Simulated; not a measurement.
# Molecular dynamics of Ba8Na3Re4O24

input.yaml

```yaml
accuracy: low
crystal:
  lattice:
    - [8.589732, 0.0, 0.0]
    - [0.0, 8.589732, 0.0]
    - [0.0, 0.0, 8.589732]
  atoms:
    - { symbol: Na, position: [0.02638014, 0.01063545, -0.00027695] }
    - { symbol: Ba, position: [0.74752029, 0.74748746, 0.7408594] }
    - { symbol: Ba, position: [0.2515385, 0.25762401, 0.2532027] }
    - { symbol: Re, position: [0.48421092, 0.4999577, 0.49209694] }
    - { symbol: O, position: [0.4865514, 0.54951272, 0.70850117] }
    - { symbol: O, position: [0.49885235, 0.71910032, 0.45447407] }
    - { symbol: O, position: [0.47234099, 0.27013524, 0.51513797] }
    - { symbol: O, position: [0.26475579, 0.49119342, 0.51837032] }
    - { symbol: O, position: [0.47041006, 0.49563499, 0.28056918] }
    - { symbol: O, position: [0.69851261, 0.46804313, 0.50717153] }
    - { symbol: Na, position: [0.50005171, 0.51664822, -0.0152799] }
    - { symbol: Ba, position: [0.25422972, 0.2584546, 0.75367336] }
    - { symbol: Ba, position: [0.74404738, 0.76255546, 0.24770065] }
    - { symbol: Re, position: [0.00147517, 0.00170684, 0.47908228] }
    - { symbol: O, position: [0.00019412, -0.01009867, 0.70360394] }
    - { symbol: O, position: [0.02455564, 0.22156482, 0.52101031] }
    - { symbol: O, position: [-0.01471421, 0.79251818, 0.47517156] }
    - { symbol: O, position: [0.78155436, 0.03690844, 0.45448449] }
    - { symbol: O, position: [0.02391516, 0.0301907, 0.26524127] }
    - { symbol: O, position: [0.23024007, -0.01948563, 0.46463191] }
    - { symbol: Na, position: [0.52145219, 0.00972405, 0.4816705] }
    - { symbol: Ba, position: [0.25204896, 0.75680104, 0.25485981] }
    - { symbol: Ba, position: [0.76406263, 0.25053388, 0.73658134] }
    - { symbol: Re, position: [0.002436, 0.51921986, 0.00890969] }
    - { symbol: O, position: [-0.05771675, 0.49348987, 0.21528185] }
    - { symbol: O, position: [0.00954366, 0.72884707, 0.02483793] }
    - { symbol: O, position: [-0.02610888, 0.30021908, -0.03155329] }
    - { symbol: O, position: [0.76020887, 0.53247834, 0.00657019] }
    - { symbol: O, position: [-0.01892943, 0.54818099, 0.79050765] }
    - { symbol: O, position: [0.21040212, 0.49067939, 0.03099754] }
    - { symbol: Ba, position: [0.7417216, 0.24704521, 0.21777214] }
    - { symbol: Ba, position: [0.25101171, 0.75740963, 0.71251778] }
    - { symbol: Re, position: [0.49052415, -0.00081357, -0.00145187] }
    - { symbol: O, position: [0.49089208, 0.04613195, 0.20896794] }
    - { symbol: O, position: [0.50124172, 0.2311751, -0.03062038] }
    - { symbol: O, position: [0.47264003, 0.78907589, 0.0407726] }
    - { symbol: O, position: [0.26910415, 0.00807742, -0.01177616] }
    - { symbol: O, position: [0.49286171, -0.04586659, 0.78031774] }
    - { symbol: O, position: [0.70957423, 0.00089853, -0.00887954] }
basis:
  ecutwfc: 500.0
kpoints:
  mp_grid: { grid: [1, 1, 1] }
hamiltonian:
  xc: r2scan
scf:
  occupations: { method: fermi_dirac, width: 0.05 }
  lower_state_search: "off"
md:
  timestep: 1
  n_steps: 130
  ensemble: nvt_langevin
  temperature: 800.0
  initial_velocities: maxwell_boltzmann
  seed: 866095
  friction: 0.005
```

Launched with:

```bash
$ dft run input.yaml --threads 4 --pin off --max-ram 10240MiB --backend cpu --events-out ev --progress --plain --runs-dir out
```

It goes on from the last frame of an earlier run, with new velocities.

Output, in part (step lines):

```
md step     0: t =     0.00 fs  T =   779.5 K  F+E_penalty+E_count = -109381.85292185 eV  E_kin = 3.929504 eV  (22 SCF iters)
md step     1: t =     1.00 fs  T =   770.9 K  F+E_penalty+E_count = -109381.82991492 eV  E_kin = 3.885978 eV  (18 SCF iters)
md step     2: t =     2.00 fs  T =   785.9 K  F+E_penalty+E_count = -109381.78601342 eV  E_kin = 3.961673 eV  (17 SCF iters)
md step     3: t =     3.00 fs  T =   759.7 K  F+E_penalty+E_count = -109381.72659943 eV  E_kin = 3.829589 eV  (17 SCF iters)
md step     4: t =     4.00 fs  T =   752.7 K  F+E_penalty+E_count = -109381.65311054 eV  E_kin = 3.794619 eV  (17 SCF iters)
md step     5: t =     5.00 fs  T =   720.9 K  F+E_penalty+E_count = -109381.57118986 eV  E_kin = 3.634072 eV  (9 SCF iters)
md step     6: t =     6.00 fs  T =   707.5 K  F+E_penalty+E_count = -109381.48665313 eV  E_kin = 3.566534 eV  (8 SCF iters)
md step     7: t =     7.00 fs  T =   681.4 K  F+E_penalty+E_count = -109381.40666626 eV  E_kin = 3.435042 eV  (10 SCF iters)
[... lines left out ...]
```

The steps, from the saved trajectory:

```
time (fs)  T (K)  potential energy less start (eV)
      0.0    779                             0.000
      4.0    753                             0.200
      8.0    675                             0.515
     12.0    650                             0.705
     16.0    645                             0.763
     20.0    638                             0.767
     24.0    600                             0.713
     28.0    596                             0.620
     32.0    622                             0.532
     36.0    654                             0.530
     40.0    634                             0.606
     44.0    608                             0.750
     48.0    566                             0.945
     52.0    582                             1.020
     56.0    621                             0.942
     60.0    657                             0.755
     64.0    657                             0.726
     68.0    640                             0.926
     72.0    596                             1.213
     76.0    611                             1.348
     80.0    627                             1.315
     84.0    666                             1.187
     88.0    687                             1.135
     92.0    685                             1.312
     96.0    628                             1.600
    100.0    568                             1.676
    104.0    637                             1.428
    108.0    725                             1.026
    112.0    682                             0.923
    116.0    638                             1.059
    120.0    651                             1.129
    124.0    655                             1.104
    128.0    674                             1.124
```

All steps were run. The mean temperature of the second half is 19 % below the set value. A run of 0.13 ps of so small a system gives no equilibrium averages. Limits of this set-up: coarse k mesh, odd electron count without spin, low accuracy level.

Mean squared displacements from the first frame to the last, about the centre of mass: Na 0.16 Å², Ba 0.09 Å², Re 0.05 Å², O 0.21 Å².

Last frame:

```xyz
39
Lattice="8.5897 0.0000 0.0000 0.0000 8.5897 0.0000 0.0000 0.0000 8.5897" Properties=species:S:1:pos:R:3
Na 0.303 -0.267 -0.157
Ba 6.680 6.668 6.402
Ba 2.018 2.284 2.180
Re 4.281 4.333 4.303
O 4.513 4.595 6.204
O 4.134 6.225 4.226
O 4.397 2.454 4.596
O 2.430 4.313 4.311
O 4.245 4.176 2.357
O 6.152 4.274 4.271
Na 4.324 4.136 0.134
Ba 2.081 2.040 6.439
Ba 6.413 6.184 2.329
Re -0.042 0.275 4.303
O 0.183 -0.227 6.104
O -0.032 2.045 4.649
O 0.084 6.896 3.865
O 6.782 0.229 4.586
O -0.270 0.642 2.437
O 1.814 0.425 4.233
Na 4.151 0.148 4.360
Ba 2.063 6.159 2.244
Ba 6.513 2.509 6.053
Re 0.046 4.301 -0.101
O 0.372 4.331 1.773
O -0.305 6.216 -0.082
O 0.070 2.426 -0.048
O 6.651 4.306 0.274
O -0.237 4.506 6.725
O 1.838 4.379 -0.403
Ba 6.414 2.132 1.862
Ba 2.003 6.478 6.067
Re 4.254 0.046 -0.075
O 4.198 0.238 1.747
O 4.440 1.896 -0.590
O 4.636 6.857 0.244
O 2.420 0.318 0.021
O 3.692 -0.337 6.669
O 6.092 0.066 -0.271
```

Run time: 31 min on 4 threads of Arm Neoverse V1 (shared host), peak memory 1.3 GiB.
